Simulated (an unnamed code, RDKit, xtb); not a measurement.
# Isomers of C2H8O2Si2, a sample narrowed down, part 2 of 2

A sample of isomers of C2H8O2Si2 is drawn. Aim: find which of them has the lowest free energy at 298.15 K, then its properties. The sample is small against all isomers, and the most stable one of this formula need not be in it.

xtb, the unnamed code and PySCF; isolated molecules. The steps go on from the part before.

## Step 9: Last filter: a higher level

Single points at CCSD(T)/def2-SVP + MP2/def2-TZVPP - MP2/def2-SVP on the refined geometries decide the order.

c829b, CCSD(T)/def2-SVP:

Input file input.yaml:

```yaml
crystal:
  periodic: [false, false, false]
  atoms:
    - {symbol: C, position_ang: [-0.701468, -0.011816, -2.048456]}
    - {symbol: C, position_ang: [-1.025370, -1.265631, -1.184365]}
    - {symbol: O, position_ang: [-1.595848, 2.181975, -0.404603]}
    - {symbol: O, position_ang: [0.408429, 0.457015, 0.417037]}
    - {symbol: Si, position_ang: [-0.218526, 1.361956, -0.851560]}
    - {symbol: Si, position_ang: [0.118564, -1.202337, 0.335851]}
    - {symbol: H, position_ang: [-1.497690, 2.900484, 0.231377]}
    - {symbol: H, position_ang: [0.822461, 2.319899, -1.307178]}
    - {symbol: H, position_ang: [-1.538115, 0.265658, -2.709096]}
    - {symbol: H, position_ang: [0.166855, -0.213027, -2.700866]}
    - {symbol: H, position_ang: [-0.944277, -2.201571, -1.760346]}
    - {symbol: H, position_ang: [-2.065546, -1.206888, -0.820641]}
    - {symbol: H, position_ang: [1.404840, -1.931534, 0.137390]}
    - {symbol: H, position_ang: [-0.521786, -1.688991, 1.589084]}
basis:
  gaussian:
    orbitals: def2-SVP
correlation:
  method: ccsd_t
  frozen_orbitals: {O: 1, C: 1, Si: 5, H: 0}
```

Started as:

```console
$ dft run input.yaml --threads 4 --pin off --max-ram 7830MiB --events-out events.jsonl --progress --plain --runs-dir runs
```

Output (excerpt; [...] marks lines left out):

```text
Warning: RAYON_NUM_THREADS=4 ignored (pool sized by the plan → 4); use --threads N
Functional definition: HF
  name "HF"
[...]
1296 factors; integrals over basis functions are off by at most 1.1e-3 eV
[...]
mean field -21980.56590799 eV, -807.7708981561 hartree, gradient 2.6e-6 eV, S^2 0.000000; 0 other end points of the search recorded, 0 dependent functions left out
14 core orbitals not correlated: weight in the atoms' cores, before any rotation towards them, 1.000 or more for the frozen orbitals, at most 0.000 for the correlated occupied ones
reference -21980.56590799 eV, -807.7708981561 hartree; 18, 18 occupied and 100, 100 virtual orbitals, 1296 factors
second order -22.84881499 eV of doubles, -0.00000000 eV of singles
cycle   1  -23.64816815 eV  change   -8.0e-1 eV  update   1.1e-1
[...]
cycle   9  -24.39780882 eV  change   -3.8e-6 eV  update   1.3e-5
perturbative correction -0.65805628 eV, -0.0241831222 hartree
Total energy: -22005.62177309 eV, -808.6916842149 hartree
```

Run time: 14 s. Hardware: 4 threads of Arm Neoverse V1, shared host; peak memory 0.87 GiB.

## Step 10: c829b at MP2/def2-TZVPP

Input file input.yaml:

```yaml
crystal:
  periodic: [false, false, false]
  atoms:
    - symbol: C
      position_ang: [-0.701468, -0.011816, -2.048456]
    - symbol: C
      position_ang: [-1.025370, -1.265631, -1.184365]
    - symbol: O
      position_ang: [-1.595848, 2.181975, -0.404603]
    - symbol: O
      position_ang: [0.408429, 0.457015, 0.417037]
    - symbol: Si
      position_ang: [-0.218526, 1.361956, -0.851560]
    - symbol: Si
      position_ang: [0.118564, -1.202337, 0.335851]
    - symbol: H
      position_ang: [-1.497690, 2.900484, 0.231377]
    - symbol: H
      position_ang: [0.822461, 2.319899, -1.307178]
    - symbol: H
      position_ang: [-1.538115, 0.265658, -2.709096]
    - symbol: H
      position_ang: [0.166855, -0.213027, -2.700866]
    - symbol: H
      position_ang: [-0.944277, -2.201571, -1.760346]
    - symbol: H
      position_ang: [-2.065546, -1.206888, -0.820641]
    - symbol: H
      position_ang: [1.404840, -1.931534, 0.137390]
    - symbol: H
      position_ang: [-0.521786, -1.688991, 1.589084]
basis:
  gaussian: {orbitals: def2-TZVPP}
correlation: {method: mp2, frozen_orbitals: {O: 1, C: 1, Si: 5, H: 0}}
```

Started as:

```console
$ dft run input.yaml --threads 4 --pin off --max-ram 7830MiB --events-out events.jsonl --progress --plain --runs-dir runs
```

Output:

```text
Warning: RAYON_NUM_THREADS=4 ignored (pool sized by the plan → 4); use --threads N
[... 2 set-up lines as earlier in the session ...]
  exchange = exact_x
  correlation = 0
1876 factors; integrals over basis functions are off by at most 1.1e-3 eV
mean field evaluation 1: about -21987.3930 eV, gradient 5.5e1 eV
mean field evaluation 2: about -21987.7615 eV, gradient 5.5e1 eV
mean field evaluation 4: about -21994.0088 eV, gradient 4.8e0 eV
mean field evaluation 8: about -21994.1031 eV, gradient 3.2e-1 eV
mean field -21994.10343956 eV, -808.2683932651 hartree, gradient 4.3e-6 eV, S^2 0.000000; 0 other end points of the search recorded, 0 dependent functions left out
14 core orbitals not correlated: weight in the atoms' cores, before any rotation towards them, 1.000 or more for the frozen orbitals, at most 0.000 for the correlated occupied ones
reference -21994.10343956 eV, -808.2683932651 hartree; 18, 18 occupied and 288, 288 virtual orbitals, 1876 factors
second order -28.77192337 eV of doubles, -0.00000000 eV of singles
Total energy: -22022.87536293 eV, -809.3257419466 hartree
```

It took 6.6 s on 4 threads of Arm Neoverse V1, shared host; peak memory 1 GiB.

## Step 11: c010a at CCSD(T)/def2-SVP

Input file input.yaml:

```yaml
crystal:
  periodic: [false, false, false]
  atoms:
    - {symbol: C, position_ang: [-1.006669, -0.186014, -2.901320]}
    - {symbol: C, position_ang: [-1.588848, 0.132399, 0.214015]}
    - {symbol: O, position_ang: [-0.604877, 0.831136, 0.992364]}
    - {symbol: O, position_ang: [0.914481, -0.439516, -0.693372]}
    - {symbol: Si, position_ang: [-0.655071, -0.822260, -1.179102]}
    - {symbol: Si, position_ang: [1.010658, 0.554213, 0.650461]}
    - {symbol: H, position_ang: [-2.045325, -0.411524, -3.196022]}
    - {symbol: H, position_ang: [-0.336322, -0.654726, -3.639488]}
    - {symbol: H, position_ang: [-0.862831, 0.905247, -2.949732]}
    - {symbol: H, position_ang: [-0.866567, -2.295917, -1.113361]}
    - {symbol: H, position_ang: [-2.165449, -0.543456, 0.871187]}
    - {symbol: H, position_ang: [-2.306183, 0.865245, -0.196967]}
    - {symbol: H, position_ang: [1.698814, -0.138720, 1.770905]}
    - {symbol: H, position_ang: [1.705933, 1.827329, 0.330592]}
basis:
  gaussian:
    orbitals: def2-SVP
correlation:
  method: ccsd_t
  frozen_orbitals: {O: 1, C: 1, Si: 5, H: 0}
magnetization:
  spin_polarized: false
  initial_magnetization: 0
```

Started as:

```console
$ dft run input.yaml --threads 4 --pin off --max-ram 7830MiB --events-out events.jsonl --progress --plain --runs-dir runs
```

Output (excerpt; [...] marks lines left out):

```text
Warning: RAYON_NUM_THREADS=4 ignored (pool sized by the plan → 4); use --threads N
[... 2 set-up lines as earlier in the session ...]
[...]
1294 factors; integrals over basis functions are off by at most 1.2e-3 eV
[...]
mean field -21980.05248790 eV, -807.7520303155 hartree, gradient 2.4e-6 eV, S^2 0.000000; 0 other end points of the search recorded, 0 dependent functions left out
14 core orbitals not correlated: weight in the atoms' cores, before any rotation towards them, 1.000 or more for the frozen orbitals, at most 0.000 for the correlated occupied ones
reference -21980.05248790 eV, -807.7520303155 hartree; 18, 18 occupied and 100, 100 virtual orbitals, 1294 factors
second order -22.66469024 eV of doubles, -0.00000000 eV of singles
cycle   1  -23.50525739 eV  change   -8.4e-1 eV  update   1.1e-1
[...]
cycle   9  -24.28742413 eV  change   -9.8e-6 eV  update   1.9e-5
perturbative correction -0.65449920 eV, -0.0240524021 hartree
Total energy: -22004.99441123 eV, -808.6686290917 hartree
```

It took 14 s on 4 threads of Arm Neoverse V1, shared host; peak memory 0.87 GiB.

## Step 12: The ranking

Energies in kcal/mol from c829b; G adds the thermal terms to the CCSD(T)/def2-SVP + MP2/def2-TZVPP - MP2/def2-SVP energy. The columns left of the relaxed level are at the tight-binding geometries.

```
label               SMILES     spin  GFN2-xTB  HF/STO-3G  r2SCAN-D4/def2-SVP  B3LYP-D3(BJ)/def2-SVP  HF/def2-SVP  MP2/def2-SVP  CCSD(T)/def2-SVP + MP2/def2-TZVPP - MP2/def2-SVP     G  share at equilibrium     T1
c829b  O[Si@@H]1CC[SiH2]O1  singlet       0.0        0.0                 0.0                    0.0          0.0           0.0                                               0.0   0.0               100.0 %  0.012
c010a  C[Si@@H]1CO[SiH2]O1  singlet       1.0       -1.9                13.7                   12.1         11.8          16.1                                              14.8  14.5               < 0.1 %  0.012
c350c    C=CO[SiH2]O[SiH3]  singlet       2.8       57.9                40.3                   33.6         28.6          38.6                                              39.3  32.6               < 0.1 %  0.013
```

Lowest found: c829b, `O[Si@@H]1CC[SiH2]O1`, a singlet. Bond lengths: C1–C2 1.557 Å, C1–Si5 1.885 Å, O3–Si5 1.664 Å, O4–Si5 1.680 Å, C2–Si6 1.904 Å, O4–Si6 1.686 Å, O3–H7 0.965 Å, Si5–H8 1.486 Å, C1–H9 1.102 Å, C1–H10 1.105 Å, C2–H11 1.102 Å, C2–H12 1.103 Å, Si6–H13 1.492 Å, Si6–H14 1.489 Å. Some angles: C1–C2–Si6 106.9°, C2–C1–Si5 106.7°, C1–Si5–O3 108.5°, C1–Si5–O4 100.5°, O3–Si5–O4 111.8°, Si5–O4–Si6 115.4°, C2–Si6–O4 100.0°, C1–C2–H11 112.2°, C1–C2–H12 109.6°, Si6–C2–H11 113.7°.

```xyz
14

C    -0.7015   -0.0118   -2.0485
C    -1.0254   -1.2656   -1.1844
O    -1.5958    2.1820   -0.4046
O     0.4084    0.4570    0.4170
Si   -0.2185    1.3620   -0.8516
Si    0.1186   -1.2023    0.3359
H    -1.4977    2.9005    0.2314
H     0.8225    2.3199   -1.3072
H    -1.5381    0.2657   -2.7091
H     0.1669   -0.2130   -2.7009
H    -0.9443   -2.2016   -1.7603
H    -2.0655   -1.2069   -0.8206
H     1.4048   -1.9315    0.1374
H    -0.5218   -1.6890    1.5891
```

## Step 13: Summary of results

The summary covers parts 1 to 2.

| quantity | value |
| --- | --- |
| lowest structure found | O[Si@@H]1CC[SiH2]O1, singlet |
| next finalist | C[Si@@H]1CO[SiH2]O1, singlet, 14.5 kcal/mol higher in G |
| share at equilibrium, among the finalists | 100.0 % |
| funnel | 26 starts, 25 minima at GFN2-xTB, 7 screening runs, 3 relaxed, 3 ranked |

What this shows: `O[Si@@H]1CC[SiH2]O1` comes out lowest. Among the finalists first place is clear (14.5 kcal/mol); structures outside the list aren't covered. GFN2-xTB, r2SCAN-D4/def2-SVP, B3LYP-D3(BJ)/def2-SVP, HF/def2-SVP and MP2/def2-SVP already put its bonding pattern lowest among the structures in one piece; HF/STO-3G favours the singlet C[Si@@H]1CO[SiH2]O1. One minimum inside the window was never screened. Lowest found is not proven lowest: the search is finite, and each finalist counts with one conformer. Only 11 drawn patterns were tried, so whole families of isomers are missing, and the result ranks this sample alone. The lowest isomer need not be the one that is made and kept in a bottle, which depends on barriers.
